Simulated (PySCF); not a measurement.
# IrN4H12 (+3): ligand-field states

Aim: compute the ligand-field states of IrN4H12 (+3).

Computed with PySCF 2.14.0 and routines of our own; the level stands in each step. Atoms count from 0.

## Step 1: The starting structure

17 atoms, charge 3, states of the metal's open shell are computed; geometry from: model geometry, bond lengths from ionic radii.

## Step 2: Ligand-field states: state-averaged CASSCF

Job settings and geometry (Å):

```
{"job": {"kind": "lf", "basis": {"metal": "x2c-TZVPall", "ligand": "x2c-SVPall"}, "nevpt": true}, "charge": 3, "metal": "Ir", "open_shell": "d6"}
Ir     0.000000     0.000000     0.000000
N      1.148927     1.148927     1.148927
H      0.989572     0.989572     2.143720
H      2.143720     0.989572     0.989573
H      0.989572     2.143720     0.989573
N     -1.148927    -1.148927     1.148927
H     -0.989572    -0.989572     2.143720
H     -2.143720    -0.989572     0.989573
H     -0.989572    -2.143720     0.989573
N     -1.148927     1.148927    -1.148927
H     -0.989572     0.989572    -2.143720
H     -2.143720     0.989572    -0.989573
H     -0.989572     2.143720    -0.989573
N      1.148927    -1.148927    -1.148927
H      0.989572    -0.989572    -2.143720
H      2.143720    -0.989572    -0.989573
H      0.989572    -2.143720    -0.989573
```

Level: state-averaged CASSCF of the metal d shell, SC-NEVPT2 on the averaged canonical orbitals, state-interaction spin-orbit coupling.

Started as:

```
$ OMP_NUM_THREADS=1 python lf_run.py task.json out
```

The driver reads the jobs from task.json and runs them one after another.

Output:

```text
basis functions 197, electrons 114, active (6e, 5o)
stage 1: DIIS on the effective Fock matrix, level shift 0.30
cycle   1  E = -18046.7939052051  dE = -1.805e+04  max|g| = 3.673e+00
cycle   2  E = -18049.3066970862  dE = -2.513e+00  max|g| = 1.374e+00
cycle   3  E = -18048.4885999941  dE =  8.181e-01  max|g| = 7.388e-01
cycle   4  E = -18049.8286890212  dE = -1.340e+00  max|g| = 2.437e-01
cycle   5  E = -18050.0495602584  dE = -2.209e-01  max|g| = 3.409e-02
cycle   6  E = -18050.0559741900  dE = -6.414e-03  max|g| = 2.618e-02
cycle   7  E = -18050.0568854728  dE = -9.113e-04  max|g| = 1.520e-02
cycle   8  E = -18050.0572589189  dE = -3.734e-04  max|g| = 5.410e-03
cycle   9  E = -18050.0573539113  dE = -9.499e-05  max|g| = 2.692e-03
cycle  10  E = -18050.0573598276  dE = -5.916e-06  max|g| = 1.837e-03
cycle  11  E = -18050.0573648121  dE = -4.985e-06  max|g| = 8.409e-04
cycle  12  E = -18050.0573666122  dE = -1.800e-06  max|g| = 4.970e-04
cycle  13  E = -18050.0573670407  dE = -4.284e-07  max|g| = 3.363e-04
cycle  14  E = -18050.0573672495  dE = -2.088e-07  max|g| = 2.219e-04
cycle  15  E = -18050.0573673535  dE = -1.040e-07  max|g| = 1.214e-04
cycle  16  E = -18050.0573673833  dE = -2.980e-08  max|g| = 6.990e-05
cycle  17  E = -18050.0573673926  dE = -9.291e-09  max|g| = 3.894e-05
cycle  18  E = -18050.0573673954  dE = -2.827e-09  max|g| = 2.132e-05
cycle  19  E = -18050.0573673963  dE = -8.476e-10  max|g| = 1.192e-05
cycle  20  E = -18050.0573673965  dE = -2.510e-10  max|g| = 6.796e-06
converged average energy = -18050.0573673965

 mult deg   label        CASSCF/cm-1   NEVPT2/cm-1
   3   3   3T1                 0.0           0.0
   1   2   1E               4831.3        4088.8
   1   3   1T2              9118.8        7123.4
   5   2   5E               1301.7        8276.4
   1   1   1A1             15557.9       13545.5
   3   3   3T1             13392.6       17928.1
   3   3   3T2             14304.6       18719.8
   3   2   3E              15007.6       20403.0
   3   1   3A1             19625.4       22570.0
   3   1   3A2             20494.0       23561.6
   1   3   1T2             19573.9       23642.9
   3   2   3E              21633.5       24858.0
   1   3   1T1             22252.6       25803.5
   1   1   1A2             23827.5       27074.6
   5   3   5T2             17707.4       27264.8
   3   3   3T2             25360.0       27832.4
   3   3   3T1             25216.3       28341.8
   1   2   1E              27404.9       29466.7
   1   3   1T1             32381.7       33852.2
   1   1   1A1             34538.8       34058.8
   1   3   1T2             34712.6       35742.8
   3   2   3E              30979.6       37358.1
   3   3   3T2             32275.7       39751.0
   3   3   3T1             33864.1       41246.1
   3   3   3T1             39539.3       44505.9
   3   3   3T2             37760.1       44720.5
   1   3   1T2             38116.5       45302.4
   1   2   1E              38825.8       45499.5
   1   1   1A1             39535.5       45825.7
   1   1   1A2             43263.6       48072.2
   3   1   3A2             48087.4       50643.6
   1   3   1T2             48277.7       52694.7
   1   3   1T1             48972.8       53031.0
   3   3   3T1             50901.2       56193.9
   1   2   1E              53264.8       56364.0
   3   3   3T1             58164.2       64893.6
   1   3   1T2             64571.0       65265.3
   1   2   1E              66333.3       65813.1
   3   3   3T2             61338.9       68031.9
   1   3   1T1             61413.4       69267.6
   1   1   1A1             71536.4       74129.4
   1   3   1T2             71808.7       76060.0
   1   1   1A1             91192.5       94029.4

spin-orbit levels / cm-1
      0.00  x2  3T1 0.84 5E 0.10
    160.76  x1  3T1 0.75 5E 0.17 1A1 0.04
    291.45  x3  3T1 0.86 5E 0.05
    510.11  x3  3T1 0.80 5E 0.14
   4619.54  x2  1E 0.85 3T2 0.11
   7435.42  x3  1T2 0.79 3T1 0.07 3A2 0.03
  10753.59  x1  5E 0.98
  11091.74  x3  5E 0.91 3T1 0.06
  11432.07  x2  5E 0.85 3T1 0.11
  11647.56  x3  5E 0.80 3T1 0.14
  11704.34  x1  5E 0.76 3T1 0.13 1A1 0.05
  14525.86  x1  1A1 0.72 3T1 0.13 3T1 0.09
  19468.13  x3  3T1 0.71 3T2 0.13 5T2 0.04
  19623.77  x2  3T1 0.90 5T2 0.04
  20165.93  x3  3T2 0.74 5T2 0.16 3T1 0.04
  20286.20  x3  3T1 0.81 5T2 0.07 3T2 0.07
  20530.91  x3  3T2 0.59 5T2 0.13 3T1 0.10
  20672.28  x1  3T2 0.97
  20743.41  x2  3T2 0.65 5T2 0.13 1E 0.11
  21297.82  x1  3T1 0.67 5T2 0.09 3T1 0.07
  22436.99  x3  3E 0.92
  22700.31  x3  3E 0.88
  24039.79  x3  3A2 0.48 1T2 0.15 3T2 0.13
  24309.30  x3  3A1 0.83 3T1 0.08 3T1 0.04
  25496.44  x3  3E 0.55 5T2 0.19 1T2 0.17
  25541.66  x3  3E 0.60 1T1 0.15 5T2 0.13
```

Wall time 30 s (1 thread of Arm Neoverse V2, shared host); peak memory 0.58 GiB.

Warnings kept with the result: strongly covalent, metal-shell active space is small for this complex.

In short:

```tsv
quantity	value
spin-orbit constant ζ	3021 cm⁻¹
```

Powder susceptibility:

```tsv
T (K)	χT (cm³ K/mol)	μ(eff)
2	0.011	0.30
5	0.028	0.48
10	0.057	0.67
20	0.114	0.95
30	0.171	1.17
50	0.284	1.51
75	0.427	1.85
100	0.565	2.12
150	0.799	2.53
200	0.969	2.78
250	1.084	2.94
300	1.163	3.05
```

## Step 3: Ligand-field states: state-averaged CASSCF (bond length × 0.92)

Job settings and geometry (Å):

```
{"job": {"kind": "lf", "basis": {"metal": "x2c-TZVPall", "ligand": "x2c-SVPall"}, "nevpt": true, "reuse": true}, "charge": 3, "metal": "Ir", "open_shell": "d6"}
Ir     0.000000     0.000000     0.000000
N      1.057013     1.057013     1.057013
H      0.897658     0.897658     2.051806
H      2.051805     0.897658     0.897659
H      0.897658     2.051805     0.897659
N     -1.057013    -1.057013     1.057013
H     -0.897658    -0.897658     2.051806
H     -2.051805    -0.897658     0.897659
H     -0.897658    -2.051805     0.897659
N     -1.057013     1.057013    -1.057013
H     -0.897658     0.897658    -2.051806
H     -2.051805     0.897658    -0.897659
H     -0.897658     2.051805    -0.897659
N      1.057013    -1.057013    -1.057013
H      0.897658    -0.897658    -2.051806
H      2.051805    -0.897658    -0.897659
H      0.897658    -2.051805    -0.897659
```

Level: state-averaged CASSCF of the metal d shell, SC-NEVPT2 on the averaged canonical orbitals, state-interaction spin-orbit coupling.

Output:

```text
basis functions 197, electrons 114, active (6e, 5o)
start from the orbitals of the previous structure
stage 1: DIIS on the effective Fock matrix, level shift 0.30
cycle   1  E = -18042.1179452454  dE = -1.804e+04  max|g| = 5.045e+01
cycle   2  E = -18049.5318204340  dE = -7.414e+00  max|g| = 8.452e-01
cycle   3  E = -18049.8100864498  dE = -2.783e-01  max|g| = 1.937e-01
cycle   4  E = -18049.8602560449  dE = -5.017e-02  max|g| = 5.605e-02
cycle   5  E = -18049.8639526893  dE = -3.697e-03  max|g| = 1.762e-02
cycle   6  E = -18049.8649390036  dE = -9.863e-04  max|g| = 7.924e-03
cycle   7  E = -18049.8650930173  dE = -1.540e-04  max|g| = 4.321e-03
cycle   8  E = -18049.8651248654  dE = -3.185e-05  max|g| = 2.239e-03
cycle   9  E = -18049.8651308858  dE = -6.020e-06  max|g| = 1.122e-03
cycle  10  E = -18049.8651319342  dE = -1.048e-06  max|g| = 5.360e-04
cycle  11  E = -18049.8651321000  dE = -1.658e-07  max|g| = 2.595e-04
cycle  12  E = -18049.8651321308  dE = -3.073e-08  max|g| = 1.215e-04
cycle  13  E = -18049.8651321365  dE = -5.719e-09  max|g| = 5.565e-05
cycle  14  E = -18049.8651321375  dE = -1.051e-09  max|g| = 2.506e-05
cycle  15  E = -18049.8651321377  dE = -1.855e-10  max|g| = 1.115e-05
cycle  16  E = -18049.8651321378  dE = -4.002e-11  max|g| = 4.863e-06
converged average energy = -18049.8651321378

 mult deg   label        CASSCF/cm-1   NEVPT2/cm-1
   3   3   3T1                 0.0           0.0
   1   2   1E               3404.8        2651.9
   1   3   1T2              9443.1        6960.3
   1   1   1A1             15828.3       12736.6
   5   2   5E               7280.5       14615.1
   3   3   3T1             17922.6       22684.9
   3   3   3T2             18944.4       23488.5
   3   2   3E              19787.4       25365.0
   1   3   1T2             23459.7       27620.2
   3   1   3A1             25118.1       27917.7
   3   1   3A2             26504.3       29165.9
   3   2   3E              27132.6       29865.3
   1   3   1T1             26465.7       29914.5
   3   3   3T2             29431.5       31524.0
   1   1   1A2             28912.8       31807.9
   3   3   3T1             30047.0       32267.8
   1   2   1E              32425.0       34164.9
   1   3   1T1             35458.7       36725.1
   1   1   1A1             38220.1       37842.8
   5   3   5T2             29215.5       38399.5
   1   3   1T2             38338.2       38791.5
   3   2   3E              39924.9       46409.5
   3   3   3T2             42218.0       49486.9
   3   3   3T1             44421.0       51172.9
   3   3   3T1             49410.3       54141.2
   3   3   3T2             47972.8       54335.2
   1   3   1T2             47779.4       54396.9
   1   2   1E              48590.2       54697.5
   1   1   1A1             49114.7       54979.1
   1   1   1A2             51543.9       56300.0
   3   1   3A2             56545.4       58761.8
   1   3   1T1             58652.5       61944.0
   1   3   1T2             58566.4       62052.5
   1   2   1E              61465.6       64282.9
   3   3   3T1             60361.0       64384.7
   1   2   1E              72303.2       71742.8
   1   3   1T2             72430.7       72500.1
   1   1   1A1             80657.1       79336.9
   3   3   3T1             73411.2       79613.0
   3   3   3T2             76233.4       81599.3
   1   3   1T1             77000.5       83266.9
   1   3   1T2             85719.6       88965.0
   1   1   1A1            109994.0      112758.2

spin-orbit levels / cm-1
      0.00  x1  3T1 0.90 5E 0.07
    390.15  x3  3T1 0.91 5E 0.05
    914.46  x2  3T1 0.91 5E 0.04
   1124.53  x3  3T1 0.95
   3395.84  x2  1E 0.92 3T2 0.04
   7514.72  x3  1T2 0.91
  13528.20  x1  1A1 0.91 3T1 0.06
  16604.90  x1  5E 0.99
  16705.59  x3  5E 0.96
  16809.67  x2  5E 0.94 3T1 0.04
  16895.02  x3  5E 0.92 3T1 0.05
  16986.51  x1  5E 0.89 3T1 0.06
  24318.66  x3  3T1 0.88 3T2 0.04
  24414.69  x2  3T1 0.96
  24440.55  x3  3T1 0.92 3T2 0.03
  24678.47  x1  3T1 0.88 5T2 0.04 3T1 0.03
  24765.30  x3  3T2 0.89 5T2 0.06
  25084.46  x2  3T2 0.83 5T2 0.06 1E 0.05
  25399.12  x3  3T2 0.88 5T2 0.03
  25614.64  x1  3T2 0.98
  27156.64  x3  3E 0.96
  27260.67  x3  3E 0.94
  29122.17  x3  1T2 0.86 3A2 0.07
  29544.73  x3  3A1 0.89 1T1 0.04
  30423.58  x3  3A2 0.56 3E 0.26 5T2 0.08
  30501.61  x3  3E 0.49 1T1 0.33 3T2 0.06
```

It took 20 s on 1 thread of Arm Neoverse V2, shared host; peak memory 0.58 GiB.

Warnings kept with the result: strongly covalent, metal-shell active space is small for this complex.

From this job:

```tsv
quantity	value
spin-orbit constant ζ	2517 cm⁻¹
```

Powder susceptibility:

```tsv
T (K)	χT (cm³ K/mol)	μ(eff)
2	0.010	0.28
20	0.097	0.88
100	0.482	1.96
300	1.027	2.87
```

## Step 4: Ligand-field states: state-averaged CASSCF (bond length × 0.96)

Job settings and geometry (Å):

```
{"job": {"kind": "lf", "basis": {"metal": "x2c-TZVPall", "ligand": "x2c-SVPall"}, "nevpt": true, "reuse": true}, "charge": 3, "metal": "Ir", "open_shell": "d6"}
Ir     0.000000     0.000000     0.000000
N      1.102970     1.102970     1.102970
H      0.943615     0.943615     2.097763
H      2.097762     0.943615     0.943616
H      0.943615     2.097762     0.943616
N     -1.102970    -1.102970     1.102970
H     -0.943615    -0.943615     2.097763
H     -2.097762    -0.943615     0.943616
H     -0.943615    -2.097762     0.943616
N     -1.102970     1.102970    -1.102970
H     -0.943615     0.943615    -2.097763
H     -2.097762     0.943615    -0.943616
H     -0.943615     2.097762    -0.943616
N      1.102970    -1.102970    -1.102970
H      0.943615    -0.943615    -2.097763
H      2.097762    -0.943615    -0.943616
H      0.943615    -2.097762    -0.943616
```

Level: state-averaged CASSCF of the metal d shell, SC-NEVPT2 on the averaged canonical orbitals, state-interaction spin-orbit coupling.

Output:

```text
basis functions 197, electrons 114, active (6e, 5o)
start from the orbitals of the previous structure
stage 1: DIIS on the effective Fock matrix, level shift 0.30
cycle   1  E = -18047.2657781510  dE = -1.805e+04  max|g| = 2.999e+01
cycle   2  E = -18049.8909843231  dE = -2.625e+00  max|g| = 3.303e-01
cycle   3  E = -18049.9727056002  dE = -8.172e-02  max|g| = 7.006e-02
cycle   4  E = -18049.9795478474  dE = -6.842e-03  max|g| = 2.533e-02
cycle   5  E = -18049.9810353078  dE = -1.487e-03  max|g| = 9.523e-03
cycle   6  E = -18049.9812489026  dE = -2.136e-04  max|g| = 5.485e-03
cycle   7  E = -18049.9812895002  dE = -4.060e-05  max|g| = 2.976e-03
cycle   8  E = -18049.9812981690  dE = -8.669e-06  max|g| = 1.499e-03
cycle   9  E = -18049.9812998432  dE = -1.674e-06  max|g| = 7.640e-04
cycle  10  E = -18049.9813001322  dE = -2.891e-07  max|g| = 3.736e-04
cycle  11  E = -18049.9813001849  dE = -5.270e-08  max|g| = 1.742e-04
cycle  12  E = -18049.9813001957  dE = -1.078e-08  max|g| = 8.234e-05
cycle  13  E = -18049.9813001979  dE = -2.150e-09  max|g| = 3.739e-05
cycle  14  E = -18049.9813001983  dE = -4.438e-10  max|g| = 1.668e-05
cycle  15  E = -18049.9813001984  dE = -8.731e-11  max|g| = 7.324e-06
converged average energy = -18049.9813001984

 mult deg   label        CASSCF/cm-1   NEVPT2/cm-1
   3   3   3T1                 0.0           0.0
   1   2   1E               4145.7        3388.3
   1   3   1T2              9293.6        7064.7
   5   2   5E               4089.6       11253.1
   1   1   1A1             15777.5       13220.9
   3   3   3T1             15491.7       20153.6
   3   3   3T2             16456.8       20947.5
   3   2   3E              17256.5       22761.9
   3   1   3A1             22212.6       25095.3
   1   3   1T2             21382.3       25512.1
   3   1   3A2             23334.6       26225.4
   3   2   3E              24225.2       27211.2
   1   3   1T1             24220.2       27741.4
   1   1   1A2             26241.6       29327.9
   3   3   3T2             27309.9       29527.5
   3   3   3T1             27579.9       30200.5
   1   2   1E              29772.5       31707.2
   5   3   5T2             23045.2       32485.1
   1   3   1T1             33844.5       35200.7
   1   1   1A1             36211.8       35808.8
   1   3   1T2             36463.6       37168.0
   3   2   3E              35071.0       41587.3
   3   3   3T2             36861.4       44366.2
   3   3   3T1             38773.0       45923.3
   3   3   3T1             44077.9       48994.3
   3   3   3T2             42523.8       49256.2
   1   3   1T2             42611.6       49628.8
   1   2   1E              43352.6       49828.5
   1   1   1A1             43976.3       50131.0
   1   1   1A2             47074.4       51919.1
   3   1   3A2             51976.2       54423.8
   1   3   1T2             53072.4       57113.7
   1   3   1T1             53494.0       57212.8
   3   3   3T1             55442.9       60049.1
   1   2   1E              57041.2       60064.9
   1   2   1E              69081.6       68584.2
   1   3   1T2             68244.4       68612.0
   3   3   3T1             65015.7       71863.8
   3   3   3T2             68181.0       74420.7
   1   3   1T1             68575.3       75900.8
   1   1   1A1             76257.4       76501.5
   1   3   1T2             78153.1       82185.5
   1   1   1A1             99319.3      102982.3

spin-orbit levels / cm-1
      0.00  x1  3T1 0.83 5E 0.11 3T1 0.03
    229.12  x2  3T1 0.89 5E 0.06
    289.05  x3  3T1 0.87 5E 0.09
    448.32  x3  3T1 0.91 5E 0.03
   3757.46  x2  1E 0.90 3T2 0.08
   7256.73  x3  1T2 0.86 3T1 0.05
  13239.09  x1  5E 0.99
  13435.30  x3  5E 0.94 3T1 0.03
  13513.65  x1  1A1 0.50 5E 0.40 3T1 0.03
  13634.51  x2  5E 0.90 3T1 0.06
  13773.38  x3  5E 0.87 3T1 0.08
  14200.61  x1  5E 0.44 1A1 0.36 3T1 0.08
  21505.22  x3  3T1 0.82 3T2 0.07
  21623.26  x2  3T1 0.95
  21992.75  x3  3T1 0.85 3T2 0.08 5T2 0.04
  22142.89  x3  3T2 0.81 5T2 0.10 3T1 0.06
  22536.00  x2  3T2 0.76 5T2 0.09 1E 0.08
  22586.47  x1  3T1 0.80 5T2 0.06 3T1 0.05
  22592.85  x3  3T2 0.78 5T2 0.07 3T1 0.05
  22710.30  x1  3T2 0.98
  24446.27  x3  3E 0.95
  24610.22  x3  3E 0.92
  26412.37  x3  1T2 0.45 3A2 0.37 5T2 0.05
  26539.69  x3  3A1 0.87 3T1 0.05 3T1 0.03
  27483.62  x3  1T2 0.32 3E 0.29 3A2 0.24
  27705.84  x3  3E 0.59 1T1 0.23 5T2 0.07
```

It took 19 s on 1 thread of Arm Neoverse V2, shared host; peak memory 0.58 GiB.

Warnings kept with the result: strongly covalent, metal-shell active space is small for this complex.

In short:

```tsv
quantity	value
spin-orbit constant ζ	2796 cm⁻¹
```

Powder susceptibility:

```tsv
T (K)	χT (cm³ K/mol)	μ(eff)
2	0.016	0.35
20	0.157	1.12
100	0.782	2.50
300	1.301	3.23
```

(Part 1 of 2 ends here.)
